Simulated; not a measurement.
# Na2TePtSe4: one candidate of a structure search, part 3 of 4

Aim: relax a trial structure of Na2TePtSe4 and see where it ends.

DFT PBE, scalar-relativistic, plane waves, PAW. The steps go on from the part before.

**6. Final relaxation**

The end of the coarse run is made exact in the group found at a tolerance of 0.06 Å and reduced to its primitive cell.

Input file input.yaml:

```yaml
crystal:
  lattice:
    - [4.5589150783, 0.0, 0.0]
    - [0.0, 4.5589150783, 0.0]
    - [0.0, 0.0, 9.4465575925]
  atoms:
    - { symbol: Na, position: [0.5, 0.5, 0.65239687] }
    - { symbol: Na, position: [0.5, 0.5, 0.34760313] }
    - { symbol: Te, position: [0.0, 0.0, 0.5] }
    - { symbol: Pt, position: [0.0, 0.0, 0.0] }
    - { symbol: Se, position: [0.0, 0.5, 0.8560964285] }
    - { symbol: Se, position: [0.5, 0.0, 0.8560964285] }
    - { symbol: Se, position: [0.0, 0.5, 0.1439035715] }
    - { symbol: Se, position: [0.5, 0.0, 0.1439035715] }
basis:
  ecutwfc: 420
kpoints:
  mp_grid: { grid: [8, 8, 4] }
hamiltonian:
  xc: pbe
scf:
  occupations: { method: gaussian, width: 0.1 }
output:
  forces: true
  stress: true
  eigenvalues: true
  write_density: true
  write_potential: true
  elf: true
  volumetric_format: npy
relax:
  adjacent_minimum: "off"
  f_tol: 0.01
  max_steps: 80
  cell: { stress_tol: 0.05 }
```

The run is started by

```console
$ dft run input.yaml --threads 1 --pin off --max-ram 2560MiB --backend cpu --events-out ev --progress --plain --runs-dir out
```

Standard output:

```text
Warning: RAYON_NUM_THREADS=1 ignored (pool sized by the plan → 1); use --threads N
Engine: dft, x86_64-unknown-linux-gnu
Pseudopotentials: kind: paw
Pseudopotential: Na, paw, valence charge 9, recommended cutoff 420 eV (normal), Na.paw
Pseudopotential: Te, paw, valence charge 16, recommended cutoff 420 eV (normal), Te.paw
Pseudopotential: Pt, paw, valence charge 18, recommended cutoff 420 eV (normal), Pt.paw
Pseudopotential: Se, paw, valence charge 16, recommended cutoff 420 eV (normal), Se.paw
Functional definition: PBE
  parameter kappa = 0.804
  parameter beta = 0.06672455060314922
  exchange = pbe_x(kappa = kappa, mu = beta*pi^2/3)
  correlation = pbe_c(beta = beta)
Crystal: 8 atoms, lattice volume = 196.334 Å³
Basis set: ecut = 420 eV, 3831 PW (Γ), exchange–correlation on 64×64×128 points (8 copies of the dense FFT grid, shifted against one another)
Bands: 70, of which v1, the nominal top of the filled ones, is band 58 counted from 1 (57 counted from 0)
Symmetry: 16 space group operations
Space group: P4/mmm (ITA 123), of the structure as read, at distance tolerance 5.8e-5 Å
k-points: 45 of 256
Non-local potential: Na, projectors of the file, l = 0: 3, l = 1: 2, l = 2: 1
Non-local potential: Te, projectors of the file, l = 0: 2, l = 1: 2, l = 2: 2, l = 3: 2
Non-local potential: Pt, projectors of the file, l = 0: 3, l = 1: 2, l = 2: 2, l = 3: 1
Non-local potential: Se, projectors of the file, l = 0: 2, l = 1: 2, l = 2: 3, l = 3: 1
PAW form: soft (Blöchl's): semilocal exchange-correlation on the pseudo side does not see the compensation charge
PAW one-centre angular grid: Na, 110 points (default); XC on 64 Gauss nodes
PAW one-centre angular grid: Te, 590 points (default); XC on 64 Gauss nodes
PAW one-centre angular grid: Pt, 590 points (default); XC on 64 Gauss nodes
PAW one-centre angular grid: Se, 590 points (default); XC on 64 Gauss nodes
Initial density: superposition of atomic densities (neutral atoms: chi_scale 0, normalization atom), corrected by the library's trained network
Initial wavefunctions: pseudopotential atomic-orbital guess
Functional: x = pbe(κ = 0.804, μ = 0.2195149727645171), c = pbe(β = 0.06672455060314922)
SCF iter   1: F=—  HF=-44353.223686 eV  |F-HF|=—  |Δ(HF+E_count)|=         —  Δρ=5.23e-3  dr2=3.55e-1  ethr=1.77e-3  ⟨swp⟩=6.4  Hψ=11325  notcnv=0  defer=41
preconditioner: auto → LDOS  [metal: Δε(μ)=0.013 eV  Ē_g=9.349 eV  σ=0.100 eV  W_gap=0.07  n_scr=54 (ndim 8)  ℏωp=17.2 eV  f_vac=0.032  D(μ)=4.16/eV (n_scr^D=28)  β→1.0]
SCF iter   2: F=—  HF=-44353.188744 eV  |F-HF|=—  |Δ(HF+E_count)|=   3.49e-2  Δρ=2.81e-3  dr2=3.84e-2  ethr=3.06e-4  ⟨swp⟩=2.0  Hψ=4368  notcnv=0  defer=252
SCF iter   3: F=—  HF=-44353.184330 eV  |F-HF|=—  |Δ(HF+E_count)|=   4.41e-3  Δρ=1.16e-3  dr2=1.13e-2  ethr=3.31e-5  ⟨swp⟩=2.0  Hψ=4041  notcnv=0  defer=252
SCF iter   4: F=—  HF=-44353.182719 eV  |F-HF|=—  |Δ(HF+E_count)|=   1.61e-3  Δρ=3.40e-4  dr2=8.94e-4  ethr=9.78e-6  ⟨swp⟩=2.0  Hψ=3510  notcnv=0  defer=252
SCF iter   5: F=—  HF=-44353.182603 eV  |F-HF|=—  |Δ(HF+E_count)|=   1.16e-4  Δρ=6.72e-5  dr2=1.21e-5  ethr=7.71e-7  ⟨swp⟩=2.0  Hψ=3565  notcnv=0  defer=252
SCF iter   6: F=—  HF=-44353.182619 eV  |F-HF|=—  |Δ(HF+E_count)|=   1.59e-5  Δρ=2.19e-5  dr2=7.02e-7  ethr=1.04e-8  ⟨swp⟩=2.1  Hψ=5224  notcnv=0  defer=248
SCF iter   7: F=-44353.182619 eV  HF=-44353.182619 eV  |F-HF|=5.15e-8  |Δ(HF+E_count)|=   1.10e-7  Δρ=4.30e-6  dr2=7.46e-8  ethr=8.62e-11  ⟨swp⟩=15.4  Hψ=27374  notcnv=0
SCF 1 converged in 7 iterations: F = -44353.182619 eV  dr2 = 7.46e-8
relax step   1: F+E_penalty+E_count = -44353.18261935 eV  Δ(F+E_penalty+E_count) = +0.000e0 eV  max|allowed force component| = 1.180e-1 eV/Å  Δτ_max = 0.0000 Å  P = +0.218 GPa  Ω = 196.334 Å³  (7 SCF iters, dr2 threshold 1.00e-7 eV, accepted)
[... from here on, the SCF cycles and remarks between the steps are left out ...]
relax step   2: F+E_penalty+E_count = -44353.18931561 eV  Δ(F+E_penalty+E_count) = -6.696e-3 eV  max|allowed force component| = 5.525e-2 eV/Å  Δτ_max = 0.0147 Å  P = -0.209 GPa  Ω = 196.729 Å³  energy of the carried Pulay correction = -3.940e-5 eV  (5 SCF iters, dr2 threshold 8.00e-7 eV, accepted)
relax step   3: F+E_penalty+E_count = -44353.22222005 eV  Δ(F+E_penalty+E_count) = -3.290e-2 eV  max|allowed force component| = 1.347e-1 eV/Å  Δτ_max = 0.0611 Å  P = -1.008 GPa  Ω = 195.533 Å³  energy of the carried Pulay correction = +8.025e-5 eV  (6 SCF iters, dr2 threshold 5.01e-7 eV, accepted)
relax step   4: F+E_penalty+E_count = -44353.22249258 eV  Δ(F+E_penalty+E_count) = -2.725e-4 eV  max|allowed force component| = 6.660e-1 eV/Å  Δτ_max = 0.1392 Å  P = -1.409 GPa  Ω = 189.851 Å³  energy of the carried Pulay correction = +6.588e-4 eV  (7 SCF iters, dr2 threshold 8.00e-7 eV, rejected (line search))
relax step   5: F+E_penalty+E_count = -44353.28379176 eV  Δ(F+E_penalty+E_count) = -6.157e-2 eV  max|allowed force component| = 2.117e-1 eV/Å  Δτ_max = 0.0461 Å  P = -0.856 GPa  Ω = 192.378 Å³  energy of the carried Pulay correction = +3.994e-4 eV  (10 SCF iters, accepted)
relax step   6: F+E_penalty+E_count = -44353.35057763 eV  Δ(F+E_penalty+E_count) = -6.679e-2 eV  max|allowed force component| = 3.542e-1 eV/Å  Δτ_max = 0.0338 Å  P = -0.674 GPa  Ω = 190.097 Å³  energy of the carried Pulay correction = +6.334e-4 eV  (7 SCF iters, dr2 threshold 8.00e-7 eV, accepted)
relax step   7: F+E_penalty+E_count = -44353.47708428 eV  Δ(F+E_penalty+E_count) = -1.265e-1 eV  max|allowed force component| = 2.773e-1 eV/Å  Δτ_max = 0.0349 Å  P = -0.385 GPa  Ω = 190.509 Å³  energy of the carried Pulay correction = +5.909e-4 eV  (6 SCF iters, dr2 threshold 8.00e-7 eV, accepted)
relax step   8: F+E_penalty+E_count = -44353.63446127 eV  Δ(F+E_penalty+E_count) = -1.574e-1 eV  max|allowed force component| = 1.257e-1 eV/Å  Δτ_max = 0.0478 Å  P = +0.417 GPa  Ω = 191.314 Å³  energy of the carried Pulay correction = +5.082e-4 eV  (7 SCF iters, dr2 threshold 8.00e-7 eV, accepted)
relax step   9: F+E_penalty+E_count = -44353.70457569 eV  Δ(F+E_penalty+E_count) = -7.011e-2 eV  max|allowed force component| = 1.182e-1 eV/Å  Δτ_max = 0.0301 Å  P = +0.748 GPa  Ω = 192.679 Å³  energy of the carried Pulay correction = +3.687e-4 eV  (7 SCF iters, dr2 threshold 8.00e-7 eV, accepted)
relax step  10: F+E_penalty+E_count = -44353.71680058 eV  Δ(F+E_penalty+E_count) = -1.222e-2 eV  max|allowed force component| = 4.039e-2 eV/Å  Δτ_max = 0.0291 Å  P = +0.329 GPa  Ω = 195.111 Å³  energy of the carried Pulay correction = +1.227e-4 eV  (8 SCF iters, dr2 threshold 8.00e-7 eV, accepted)
relax step  11: F+E_penalty+E_count = -44353.71824919 eV  Δ(F+E_penalty+E_count) = -1.449e-3 eV  max|allowed force component| = 2.725e-2 eV/Å  Δτ_max = 0.0208 Å  P = +0.228 GPa  Ω = 195.172 Å³  energy of the carried Pulay correction = +1.165e-4 eV  (7 SCF iters, dr2 threshold 5.21e-7 eV, accepted)
relax step  12: F+E_penalty+E_count = -44353.71545390 eV  Δ(F+E_penalty+E_count) = +2.795e-3 eV  max|allowed force component| = 8.555e-2 eV/Å  Δτ_max = 0.0195 Å  P = +0.015 GPa  Ω = 197.281 Å³  energy of the carried Pulay correction = -9.434e-5 eV  (7 SCF iters, dr2 threshold 1.84e-7 eV, rejected (line search))
relax step  13: F+E_penalty+E_count = -44353.71961412 eV  Δ(F+E_penalty+E_count) = -1.365e-3 eV  max|allowed force component| = 8.258e-3 eV/Å  Δτ_max = 0.0072 Å  P = -0.046 GPa  Ω = 196.538 Å³  energy of the carried Pulay correction = -2.036e-5 eV  (9 SCF iters, accepted)
relax step  14: F+E_penalty+E_count = -44353.71965170 eV  Δ(F+E_penalty+E_count) = -3.758e-5 eV  max|allowed force component| = 1.160e-3 eV/Å  Δτ_max = 0.0008 Å  P = +0.004 GPa  Ω = 196.439 Å³  energy of the carried Pulay correction = -1.042e-5 eV  (6 SCF iters, dr2 threshold 8.32e-9 eV, accepted)
relax step  15: F+E_penalty+E_count = -44353.77380076 eV  Δ(F+E_penalty+E_count) = -5.415e-2 eV  max|allowed force component| = 1.366e-3 eV/Å  Δτ_max = 0.0000 Å  P = +0.483 GPa  Ω = 196.439 Å³  stress off target by 1.33e0 GPa  SCF on the basis re-selected at this cell (its energy is not comparable with the rows above)  (9 SCF iters)
relax step  16: F+E_penalty+E_count = -44353.79839661 eV  Δ(F+E_penalty+E_count) = -2.460e-2 eV  max|allowed force component| = 2.683e-3 eV/Å  Δτ_max = 0.0187 Å  P = +0.275 GPa  Ω = 199.227 Å³  energy of the carried Pulay correction = -2.759e-4 eV  (7 SCF iters, dr2 threshold 8.00e-7 eV, accepted)
relax step  17: F+E_penalty+E_count = -44353.80632640 eV  Δ(F+E_penalty+E_count) = -7.930e-3 eV  max|allowed force component| = 5.932e-3 eV/Å  Δτ_max = 0.0182 Å  P = +0.062 GPa  Ω = 202.126 Å³  energy of the carried Pulay correction = -5.579e-4 eV  (7 SCF iters, dr2 threshold 8.00e-7 eV, accepted)
relax step  18: F+E_penalty+E_count = -44353.80636507 eV  Δ(F+E_penalty+E_count) = -3.867e-5 eV  max|allowed force component| = 1.912e-3 eV/Å  Δτ_max = 0.0017 Å  P = +0.000 GPa  Ω = 202.398 Å³  energy of the carried Pulay correction = -5.833e-4 eV  (6 SCF iters, dr2 threshold 9.74e-9 eV, accepted)
relax step  19: F+E_penalty+E_count = -44353.80685383 eV  Δ(F+E_penalty+E_count) = -4.888e-4 eV  max|allowed force component| = 1.898e-3 eV/Å  Δτ_max = 0.0000 Å  P = -0.002 GPa  Ω = 202.398 Å³  stress off target by 2.50e-3 GPa  SCF on the basis re-selected at this cell (its energy is not comparable with the rows above)  (7 SCF iters)
basis re-selected at this cell: Δ(F+E_penalty+E_count) = -4.888e-4 eV, ΔP = -0.002 GPa vs the last step (what re-selecting the basis moved, of the pressure what is left beyond the Pulay correction that the steps carried, after the strain that the cell walked since its last selection, with what the two solves' SCF thresholds leave and, on support functions, any second-order correction that the steps lacked; it is no measure of the basis error at this ecutwfc). This SCF's stress stands 2.50e-3 GPa from its target on what of the cell is left free (relax.cell.stress_tol is 5.00e-2 GPa) and its largest allowed force component is 1.90e-3 eV/Å (relax.f_tol is 1.00e-2 eV/Å): within both
SCF converged after 7 iterations
Free energy (F): -44353.806854 eV
Harris-Foulkes:  -44353.806854 eV  (|F-HF|=2.18e-11)
Internal energy: -44353.777150 eV  (E = F + TS)
E sigma→0 (E₀):  -44353.792002 eV
Entropy (-TS):   -0.029704 eV (-3.713 meV/atom)
Fermi energy:    7.784900 eV
--- Per-component energies (eV) ---
  E_band       = -2627.038255
  E_kinetic    = 1527.349474
  E_local      = -21179.043074  (includes V_loc(G=0)·N_el)
  E_nonlocal   = -2256.865085
  E_hartree    = 10028.557131
  E_xc         = -878.118095
  E_vxc        = -896.169197  (∫ρ·V_xc dr)
  E_paw        = -22291.309339  (= ΣΔE_a)
  E_vpaw       = 120.577160  (= ΣTr[D̂ρ^β])
  E_aug_tail   = -0.002513  (compensation charges beyond the density's cutoff)
  E_ewald      = -9304.345649
  E_smearing   = -0.029704  (= −TS)
  E_closure    = -0.000000  (closes the sum)
  Σ components = -44353.806854   (vs F -44353.806854, Δ=0.00e0)
--- Forces (eV/Å), atoms counted from 1 ---
  atom   1  Na     0.00000000     0.00000000    -0.00189843
  atom   2  Na     0.00000000     0.00000000     0.00189843
  atom   3  Te     0.00000000    -0.00000000     0.00000000
  atom   4  Pt    -0.00000000    -0.00000000     0.00000000
  atom   5  Se     0.00000000     0.00000000     0.00067652
  atom   6  Se     0.00000000     0.00000000     0.00067652
  atom   7  Se     0.00000000     0.00000000    -0.00067652
  atom   8  Se     0.00000000     0.00000000    -0.00067652
  max |Σ_I F_I| component: 6.94e-18 eV/Å
--- Stress (GPa, compression-positive) ---
       -0.001490       0.000000       0.000000
        0.000000      -0.001490       0.000000
        0.000000       0.000000      -0.002500
  P = ⅓ Tr σ = -0.0018 GPa (-0.018 kbar)
--- Band table (eV; the first three rows and the last of 45) ---
  k-point 0: bands = ["-91.1109", "-45.4300", "-45.3070", "-45.3070", "-44.1343", "-44.1332", "-40.6988", "-40.6981", "-40.6909", "-40.6909", "-40.6893", "-40.6892", "-40.6641", "-40.6641", "-40.6363", "-40.6363", "-40.6356", "-40.6356", "-40.5630", "-40.5628", "-40.5628", "-40.5626", "-40.5626", "-40.5620", "-40.5537", "-40.5527", "-27.8914", "-27.8868", "-27.8072", "-27.8072", "-27.7769", "-16.0742", "-16.0501", "-16.0429", "-16.0429", "-16.0402", "-16.0402", "-7.5704", "-6.9730", "-3.9092", "-3.3416", "-2.2823", "1.5085", "1.7920", "1.7920", "3.0816", "3.0816", "3.3463", "4.1113", "4.2757", "4.6682", "6.1638", "6.1638", "6.3848", "7.6659", "7.8990", "7.8990", "8.8091", "8.9156", "8.9156", "9.5914", "9.9982", "9.9982", "11.0742", "11.3968", "12.4235", "13.2386", "13.4004", "13.4004", "13.7038"]
[... 3 lines left out ...]
--- Relaxed structure (17 steps of the walk, 15 accepted, 2 SCFs on fresh bases) ---
  F+E_penalty+E_count = -44353.80685383 eV   max|allowed force component| = 1.898e-3 eV/Å   (the final SCF, on the basis selected at the relaxed cell)
  cell:  # Å, volume = 202.3978 Å³
    - [4.116027082344653, 1.1471655317005942e-33, 0.0]
    - [1.1471655317005942e-33, 4.116027082344653, 0.0]
    - [0.0, 0.0, 11.946738183164394]
  atoms:
    - { symbol: Na, position: [0.49999999999999994, 0.49999999999999994, 0.6423221019284533] }
    - { symbol: Na, position: [0.49999999999999994, 0.49999999999999994, 0.35767789807154643] }
    - { symbol: Te, position: [3.717096342091364e-35, 8.25104626435375e-37, 0.49999999999999994] }
    - { symbol: Pt, position: [-4.5339499222623853e-35, -8.25104626435375e-37, -1.3844396307909765e-19] }
    - { symbol: Se, position: [-4.715472940078167e-35, 0.49999999999999994, 0.8561090314741482] }
    - { symbol: Se, position: [0.49999999999999994, -5.775732385047621e-36, 0.8561090314741482] }
    - { symbol: Se, position: [-4.5504520147910923e-35, 0.49999999999999994, 0.1438909685258518] }
    - { symbol: Se, position: [0.49999999999999994, 1.815230178157823e-36, 0.1438909685258518] }
```

Run time: 9.5 min. Hardware: 1 thread of Intel Xeon at 2.80GHz (Skylake/Cascade Lake), shared host; peak memory 0.86 GiB.

Step by step:

| step | energy from step 1 (eV/cell) | largest force component (eV/Å) | pressure (GPa) | volume (Å³) |
| --- | --- | --- | --- | --- |
| 1 | 0.0000 | 0.1180 | 0.22 | 196.33 |
| 2 | -0.0067 | 0.0552 | -0.21 | 196.73 |
| 3 | -0.0396 | 0.1347 | -1.01 | 195.53 |
| 4 | -0.0399 | 0.6660 | -1.41 | 189.85 |
| 5 | -0.1012 | 0.2117 | -0.86 | 192.38 |
| 6 | -0.1680 | 0.3542 | -0.67 | 190.10 |
| 7 | -0.2945 | 0.2773 | -0.39 | 190.51 |
| 8 | -0.4518 | 0.1257 | 0.42 | 191.31 |
| 9 | -0.5220 | 0.1182 | 0.75 | 192.68 |
| 10 | -0.5342 | 0.0404 | 0.33 | 195.11 |
| 11 | -0.5356 | 0.0273 | 0.23 | 195.17 |
| 12 | -0.5328 | 0.0855 | 0.01 | 197.28 |
| 13 | -0.5370 | 0.0083 | -0.05 | 196.54 |
| 14 | -0.5370 | 0.0012 | 0.00 | 196.44 |
| 15 | -0.5912 | 0.0014 | 0.48 | 196.44 |
| 16 | -0.6158 | 0.0027 | 0.28 | 199.23 |
| 17 | -0.6237 | 0.0059 | 0.06 | 202.13 |
| 18 | -0.6237 | 0.0019 | 0.00 | 202.40 |
| 19 | -0.6242 | 0.0019 | 0.00 | 202.40 |

Step 1 is the start. Steps 15, 19 each repeat the geometry before them on a plane-wave basis chosen anew, so the energy can jump there without any move. Steps 4, 12 were tried and not accepted.

|  | before | after | change |
| --- | --- | --- | --- |
| a (Å) | 4.559 | 4.116 | -9.7 % |
| b (Å) | 4.559 | 4.116 | -9.7 % |
| c (Å) | 9.447 | 11.947 | +26.5 % |
| volume (Å³/atom) | 24.54 | 25.30 | +3.1 % |
| shortest distance (Å) | 2.654 | 2.682 | +1.0 % |
| space group (0.01 Å) | P4/mmm | P4/mmm | same |

Forces and stress were held to the start's 16 operations: a distortion of lower symmetry was not tested.

Density in a lattice plane of the grid's cell (edges 4.12 and 11.95 Å, at 0.000 of the third edge), which holds Te and Pt and Se.

Ten even steps from '0' (0.02 e/Å³) to '9' (39.47 e/Å³):
```
10000000
00001000
00019100
00000000
00000000
00000000
00000000
00000000
10000000
41000001
10000000
00000000
00000000
00000000
00000000
00000000
00019100
00001000
10000000
31000001
```
Columns run along the first of these edges and rows up along the second, over one cell in 8 and 20 even steps from the bottom left corner. Atoms in the plane (fractional): Te at (0.00, 0.50), Pt at (1.00, 1.00), Se at (0.50, 0.86), Se at (0.50, 0.14).

ELF in the same plane.

Values, 12 rows by 6 columns:
```
0.39 0.27 0.72 0.79 0.72 0.27
0.07 0.27 0.73 0.34 0.73 0.27
0.02 0.09 0.61 0.80 0.61 0.09
0.37 0.21 0.05 0.04 0.05 0.21
0.58 0.70 0.59 0.14 0.59 0.70
0.37 0.32 0.64 0.18 0.64 0.32
0.58 0.70 0.59 0.14 0.59 0.70
0.37 0.21 0.05 0.04 0.05 0.21
0.02 0.09 0.61 0.80 0.61 0.09
0.07 0.27 0.73 0.34 0.73 0.27
0.39 0.27 0.72 0.79 0.72 0.27
0.66 0.55 0.20 0.10 0.20 0.55
```
Columns run along the first of these edges and rows up along the second, over one cell in 6 and 12 even steps from the bottom left corner. Atoms in the plane (fractional): Te at (0.00, 0.50), Pt at (1.00, 1.00), Se at (0.50, 0.86), Se at (0.50, 0.14).

Both are smooth fields of the valence electrons: close to the nuclei they are not physical.

Outside the cores ELF peaks at 0.86 beside Se, off the lines to its neighbours, 0.9 Å from Se; 0.80 in the shell around Se, 0.8 Å from Se; 0.78 beside Te, off the lines to its neighbours, 1.4 Å from Te.

**7. Changed: xc rpbe**

Input file input.yaml:

```yaml
crystal:
  lattice:
    - [4.1160270823, 0.0, 0.0]
    - [0.0, 4.1160270823, 0.0]
    - [0.0, 0.0, 11.9467381832]
  atoms:
    - { symbol: Na, position: [0.5, 0.5, 0.6423221019] }
    - { symbol: Na, position: [0.5, 0.5, 0.3576778981] }
    - { symbol: Te, position: [0.0, 0.0, 0.5] }
    - { symbol: Pt, position: [0.0, 0.0, 0.0] }
    - { symbol: Se, position: [0.0, 0.5, 0.8561090315] }
    - { symbol: Se, position: [0.5, 0.0, 0.8561090315] }
    - { symbol: Se, position: [0.0, 0.5, 0.1438909685] }
    - { symbol: Se, position: [0.5, 0.0, 0.1438909685] }
basis:
  ecutwfc: 420
kpoints:
  mp_grid: { grid: [8, 8, 4] }
hamiltonian:
  xc: rpbe
scf:
  occupations: { method: gaussian, width: 0.1 }
output:
  forces: true
  eigenvalues: true
  stress: true
```

The run is started by

```console
$ dft run input.yaml --threads 1 --pin off --max-ram 2560MiB --backend cpu --events-out ev --progress --plain --runs-dir out
```

Standard output, cut to the lines that bear on the results:

```text
Warning: RAYON_NUM_THREADS=1 ignored (pool sized by the plan → 1); use --threads N
[...]
[... 4 set-up lines as earlier in the session ...]
[...]
  atom   5  Se     0.00000000     0.00000000    -0.07809046
  atom   6  Se     0.00000000     0.00000000    -0.07809046
  atom   7  Se     0.00000000     0.00000000     0.07809046
  atom   8  Se     0.00000000     0.00000000     0.07809046
[...]
--- Stress (GPa, compression-positive) ---
        1.593074       0.000000       0.000000
        0.000000       1.593074       0.000000
        0.000000       0.000000       1.544667
  P = ⅓ Tr σ = 1.5769 GPa (15.769 kbar)
--- Band table (eV; the first three rows and the last of 45) ---
[...]
```

Run time: 24 s. Hardware: 1 thread of Intel Xeon at 2.80GHz (Skylake/Cascade Lake), shared host; peak memory 0.82 GiB.

```tsv
run	ending	energy change	pressure (GPa)	gap (eV)	force (eV/Å)	cycles	time
step 6	converged	-	0.0	0.00	0.00	-	9.5 min
variant	converged	not comparable	1.6	0.00	0.08	7	24 s
```

Total energies don't compare across a change of functional; the pressure goes from 0.0 to 1.6 GPa and the largest force goes from 0.00 to 0.08 eV/Å. At this fixed cell a higher pressure means that this functional prefers a larger volume than the reference.

(Part 3 of 4 ends here.)
